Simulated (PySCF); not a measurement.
# Al2H4F2 (SMILES [F+]1[AlH2-][F+][AlH2-]1): HF/def2-TZVP

What is the vertical ionisation energy of Al2H4F2 at HF/def2-TZVP? The job is set up through a Python script.

The calculation is run with PySCF 2.14.0.

**1. The system as given**

Al2H4F2: 8 atoms, total charge 0, spin state singlet. As SMILES, `[F+]1[AlH2-][F+][AlH2-]1`. Geometry: a GFN2-xTB relaxation, a rough one for these elements and not checked as a minimum.

Bond lengths: F1–Al2 1.822 Å, Al2–F3 1.833 Å, F1–Al4 1.832 Å, F3–Al4 1.822 Å, Al2–H5 1.529 Å, Al2–H6 1.528 Å, Al4–H7 1.529 Å, Al4–H8 1.528 Å. Some angles: F1–Al2–F3 79.8°, Al2–F1–Al4 100.2°, Al2–F3–Al4 100.2°, F1–Al4–F3 79.8°, F1–Al2–H5 109.2°, F1–Al2–H6 109.3°, F3–Al2–H5 108.8°, F3–Al2–H6 108.9°, F1–Al4–H7 108.9°, F1–Al4–H8 109.0°.

**2. The energy at HF/def2-TZVP**

The input, input.py:

```python
# [F+]1[AlH2-][F+][AlH2-]1
from pyscf import gto

molecule = gto.M(
    atom='''
F     -1.342802     0.107374     1.759089
Al     0.211366     2.641554     0.021165
F      1.334468    -0.106259    -1.762453
Al    -0.212745    -2.639607    -0.019219
H     -1.748942     4.045960    -1.570627
H      2.391921     3.685419     1.600088
H      1.753760    -4.038194     1.568907
H     -2.387045    -3.696229    -1.596970
''',
    basis='def2-tzvp',
    max_memory=1860,
    charge=0,
    verbose=3,
    unit='bohr',
)

myscf = molecule.RHF()
myscf.conv_tol = 1e-10
myscf.kernel()
if not myscf.converged:
    myscf = myscf.newton().run(myscf.mo_coeff, myscf.mo_occ)

energy = myscf.e_tot
print('Final energy', energy)
```

The run is started by

```bash
OMP_NUM_THREADS=1 python input.py
```

What it wrote:

```text
converged SCF energy = -685.337328262807
Final energy -685.3373282628069
```

It took 9.6 s on 1 thread of Arm Neoverse V1, shared host; peak memory 0.74 GiB.

**3. The doublet cation at the same level**

The input, run.py:

```python
from pyscf import gto

system = gto.M(
    atom='''
F     -0.710580     0.056820     0.930870
Al     0.111850     1.397850     0.011200
F      0.706170    -0.056230    -0.932650
Al    -0.112580    -1.396820    -0.010170
H     -0.925500     2.141030    -0.831140
H      1.265750     1.950240     0.846730
H      0.928050    -2.136920     0.830230
H     -1.263170    -1.955960    -0.845080
''',
    spin=1,
    basis='def2-tzvp',
    max_memory=1860,
    verbose=3,
    charge=1,
)

myscf = system.UHF()
myscf.conv_tol = 1e-10
myscf.kernel()
if not myscf.converged:
    myscf = myscf.newton().run(myscf.mo_coeff, myscf.mo_occ)

etot = myscf.e_tot
print(f'total energy: {etot:.8f} hartree')
```

The run is started by

```bash
OMP_NUM_THREADS=1 python run.py
```

What it wrote:

```text
converged SCF energy = -684.909286658994  <S^2> = 0.8061963  2S+1 = 2.0554282
total energy: -684.90928666 hartree
```

Run time: 25 s. Hardware: 1 thread of Arm Neoverse V1, shared host; peak memory 0.75 GiB.

**4. Outcome**

At HF/def2-TZVP:

```
                                          quantity          value
                     singlet Al2H4F2: total energy  -685.33733 Eh
                    singlet Al2H4F2: dipole moment         0.01 D
                      singlet Al2H4F2: HOMO energy      -12.04 eV
                      singlet Al2H4F2: LUMO energy        2.03 eV
                    singlet Al2H4F2: HOMO–LUMO gap       14.07 eV
                      doublet cation: total energy  -684.90929 Eh
doublet cation: HOMO energy (highest over α and β)      -14.55 eV
 doublet cation: LUMO energy (lowest over α and β)      -11.14 eV
                              doublet cation: ⟨S²⟩          0.806
vertical ionisation energy (to the doublet cation)      11.648 eV
```

The vertical ionisation energy comes to 11.65 eV (1124 kJ/mol). −ε(HOMO) before ionisation, 12.04 eV, is 0.39 eV above this ionisation energy. Mulliken charges (singlet Al2H4F2) run from -0.41 on F1 to +0.71 on Al2.
